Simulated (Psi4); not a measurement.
**C2HClFIn (SMILES C#[C][In]([F])[Cl]): HF/STO-3G**

Aim: the vertical singlet–triplet gap of C2HClFIn at HF/STO-3G, from 2 runs. 

Program for the calculation: Psi4 1.11.

1 further run of the same task is left out (set aside as unsound or not needed). Runs told in other sessions of the task aren't counted.

### Step 1. The structure to begin with

The species is C2HClFIn (6 atoms), meant as a singlet with charge 0. SMILES: `C#[C][In]([F])[Cl]`. The coordinates come from a PBE0-D4/def2-TZVP relaxation.

Bond lengths: C1–C2 1.206 Å, C2–In3 2.048 Å, In3–F4 1.933 Å, In3–Cl5 2.293 Å, C1–H6 1.067 Å. Angles: C1–C2–In3 179.4°, C2–In3–F4 120.7°, C2–In3–Cl5 127.6°, F4–In3–Cl5 111.7°, C2–C1–H6 179.8°.

### Step 2. Energy and gradient at HF/STO-3G

Contents of job.py:

```python
import psi4

psi4.set_memory('2200 MB')
psi4.set_num_threads(1)
psi4.core.set_output_file('psi4.out', False)

geom = psi4.geometry("""
0 1
C      1.088300     0.340300     1.700800
C      0.438900     0.120100     0.708700
In    -0.655800    -0.235700    -0.984700
F     -1.773600    -1.806600    -1.123700
Cl    -0.759200     1.049500    -2.880900
H      1.661500     0.532400     2.579900
units angstrom
symmetry c1
no_reorient
no_com
""")

psi4.set_options({
    'basis': 'STO-3G',
    'puream': True,
    'e_convergence': 1e-09,
    'd_convergence': 1e-08,
    'scf_type': 'pk',
})

energy_value, wavefunction = psi4.gradient("hf", return_wfn=True)
psi4.oeprop(wavefunction, "DIPOLE", "LOWDIN_CHARGES", "QUADRUPOLE", title="HF")
print('gradient / Eh bohr^-1')
print(energy_value.np.round(6))
print(f'energy = {wavefunction.energy():.10f} Eh')
for k, v in sorted(psi4.core.scalar_variables().items()):
    print(f'{k:45s} {v:18.10f}')
```

Started as:

```sh
$ python job.py
```

psi4.out:

```text
[...]
  Running in c1 symmetry.
[...]
  Nuclear repulsion =  527.596816395029350
[...]
  Multiplicity = 1
[...]
  Nalpha       = 44
  Nbeta        = 44
[...]
    Number of basis functions: 52
[...]
   @RHF iter   1: -6310.63624987088042   -4.24240e+00   1.06790e-02 DIIS/ADIIS
[...]
   @RHF iter  12: -6310.92281319882750   -1.00044e-11   6.20341e-09 DIIS
[...]
    Orbital Energies [Eh]
    ---------------------
    Doubly Occupied:
       1A   -986.958791     2A   -146.094056     3A   -138.106290
       4A   -138.104714     5A   -138.104443     6A   -103.592274
       7A    -27.780451     8A    -25.781231     9A    -24.800459
      10A    -24.795775    11A    -24.795088    12A    -16.666218
      13A    -16.666054    14A    -16.665293    15A    -16.660747
      16A    -16.660407    17A    -10.977588    18A    -10.933987
      19A    -10.288506    20A     -7.731371    21A     -7.727578
      22A     -7.727243    23A     -4.318718    24A     -3.138892
      25A     -3.130701    26A     -3.126920    27A     -1.368687
      28A     -0.964260    29A     -0.934581    30A     -0.677277
      31A     -0.634085    32A     -0.633393    33A     -0.632609
      34A     -0.631422    35A     -0.627623    36A     -0.485349
[...]
  @RHF Final Energy: -6310.92281319882750
   => Energetics <=
    Nuclear Repulsion Energy =            527.5968163950293501
    One-Electron Energy =               -9793.2365834166703280
    Two-Electron Energy =                2954.7169538228135934
    Total Energy =                      -6310.9228131988274981
[...]
  -Total Gradient:
     Atom            X                  Y                   Z
    ------   -----------------  -----------------  -----------------
       1        0.040876556858     0.014229143467     0.061921381877
       2       -0.025722092050    -0.012229039820    -0.034639498386
       3        0.004910236286     0.020620048747    -0.017466481987
       4       -0.018119591811    -0.026026665711    -0.001510253400
       5       -0.001716280895     0.003280421473    -0.007705903753
       6       -0.000228828378     0.000126091975    -0.000599244280
[...]
 Multipole Moments:
 ------------------------------------------------------------------------------------
     Multipole            Electronic (a.u.)      Nuclear  (a.u.)        Total (a.u.)
 ------------------------------------------------------------------------------------
 L = 1.  Multiply by 2.5417464519 to convert [e a0] to [Debye]
 Dipole X            :         95.1308535          -94.8232444            0.3076090
 Dipole Y            :         12.3575725          -12.6090086           -0.2514361
 Dipole Z            :        171.5842463         -170.6460486            0.9381977
 Magnitude           :                                                    1.0188515
 L = 2.  Multiply by 1.3450342976 to convert [e a0^2] to [Debye ang]
 Quadrupole XX       :       -285.7922279          250.7095444          -35.0826835
 Quadrupole XY       :        -96.4103050           93.8810834           -2.5292217
[...]
```

On the terminal:

```text
gradient / Eh bohr^-1
[[ 0.040877  0.014229  0.061921]
 [-0.025722 -0.012229 -0.034639]
 [ 0.00491   0.02062  -0.017466]
 [-0.01812  -0.026027 -0.00151 ]
 [-0.001716  0.00328  -0.007706]
 [-0.000229  0.000126 -0.000599]]
energy = -6310.9228131988 Eh
CURRENT ENERGY                                  -6310.9228131988
CURRENT REFERENCE ENERGY                        -6310.9228131988
DD SOLVATION ENERGY                                 0.0000000000
HF KINETIC ENERGY                                6301.5502289235
HF POTENTIAL ENERGY                            -12612.4730421224
HF TOTAL ENERGY                                 -6310.9228131988
HF VIRIAL RATIO                                     2.0014873458
NUCLEAR REPULSION ENERGY                          527.5968163950
ONE-ELECTRON ENERGY                             -9793.2365834167
PCM POLARIZATION ENERGY                             0.0000000000
PE ENERGY                                           0.0000000000
SCF ITERATION ENERGY                            -6310.9228131988
SCF ITERATIONS                                     12.0000000000
SCF TOTAL ENERGY                                -6310.9228131988
TWO-ELECTRON ENERGY                              2954.7169538228
```

Wall time 3.3 s (1 thread of AMD EPYC 9R45 (Zen 5), shared host); peak memory 0.2 GiB.

### Step 3. The triplet

Contents of calc.dat:

```
memory 2200 mb

molecule m {
  0 3
  C      2.05658894     0.64307380     3.21404619
  C      0.82940080     0.22695611     1.33924890
  In    -1.23928239    -0.44540845    -1.86081331
  F     -3.35161825    -3.41397922    -2.12348525
  Cl    -1.43468007     1.98326757    -5.44411199
  H      3.13977996     1.00609019     4.87530443
  units bohr
  symmetry c1
}

set reference uhf
set puream true
set e_convergence 1e-09
set d_convergence 1e-08
set scf_type pk
set maxiter 100

e_tot, wfn = gradient('hf/STO-3G', return_wfn=True)
oeprop(wfn, 'DIPOLE', 'LOWDIN_CHARGES', 'MAYER_INDICES', title='HF')
```

Started as:

```sh
$ psi4 -n 1 calc.dat calc.out
```

calc.out, shortened:

```text
[...]
  Running in c1 symmetry.
[...]
  Nuclear repulsion =  527.596816623671202
[...]
  Multiplicity = 3
[...]
  Nalpha       = 45
  Nbeta        = 43
[...]
    Number of basis functions: 52
[...]
   @UHF iter   1: -6310.23080331524397   -3.83695e+00   1.28957e-02 DIIS/ADIIS
[...]
   @UHF iter  25: -6310.70621077831220   -6.36646e-12   9.77500e-09 DIIS
[...]
   @S^2 Observed:                2.026556595E+00
[...]
  @UHF Final Energy: -6310.70621077831220
   => Energetics <=
    Nuclear Repulsion Energy =            527.5968166236712023
    One-Electron Energy =               -9795.0111102091923385
    Two-Electron Energy =                2956.7080828072089389
    Total Energy =                      -6310.7062107783131069
  UHF NO Occupations:
  HONO-2 :   43  A 1.9932942
  HONO-1 :   44  A 1.0000000
  HONO-0 :   45  A 1.0000000
  LUNO+0 :   46  A 0.0067058
  LUNO+1 :   47  A 0.0043218
[...]
  -Total Gradient:
     Atom            X                  Y                   Z
    ------   -----------------  -----------------  -----------------
       1       -0.124657615480    -0.041227406207    -0.191770293833
       2        0.155681064549     0.048576678026     0.243361337184
       3       -0.015264039296     0.009101779879    -0.042096786828
       4       -0.011771696394    -0.014796838002    -0.003772005849
       5       -0.003312760877    -0.001373979983    -0.004741194342
       6       -0.000674952494    -0.000280233559    -0.000981056314
[...]
 Multipole Moments:
 ------------------------------------------------------------------------------------
     Multipole            Electronic (a.u.)      Nuclear  (a.u.)        Total (a.u.)
 ------------------------------------------------------------------------------------
 L = 1.  Multiply by 2.5417464519 to convert [e a0] to [Debye]
 Dipole X            :         -3.2354160            4.3278150            1.0923990
 Dipole Y            :         -3.3862968            3.3826755           -0.0036213
 Dipole Z            :         -1.9303943            4.0925564            2.1621621
 Magnitude           :                                                    2.4224561
[...]
```

Run time: 3.3 s. Hardware: 1 thread of AMD EPYC 9R45 (Zen 5), shared host; peak memory 0.2 GiB.

### Step 4. Results

At HF/STO-3G:

| quantity | value |
| --- | --- |
| singlet: total energy | -6310.92281 Eh |
| singlet: dipole moment | 2.59 D |
| singlet: HOMO energy | -8.87 eV |
| singlet: LUMO energy | 4.88 eV |
| singlet: HOMO–LUMO gap | 13.76 eV |
| singlet: largest force on an atom | 3.885 eV/Å |
| triplet: total energy | -6310.70621 Eh |
| triplet: dipole moment | 6.16 D |
| triplet: HOMO energy (highest over α and β) | -2.43 eV |
| triplet: LUMO energy (lowest over α and β) | 1.64 eV |
| triplet: ⟨S²⟩ | 2.027 |
| triplet: largest force on an atom | 15.064 eV/Å |
| vertical energy of the triplet above the singlet | 5.894 eV |

At this shape the triplet lies 5.89 eV (136 kcal/mol) above the singlet. The largest force (singlet) is 3.88 eV/Å: too large for a shape near rest; a basis without polarisation functions on a geometry from another level can give that. In a minimal basis such a difference can be off by several eV, whatever the method. Relativity is left out (singlet) although the molecule holds a heavy atom. Relativity is left out (triplet) although the molecule holds a heavy atom.
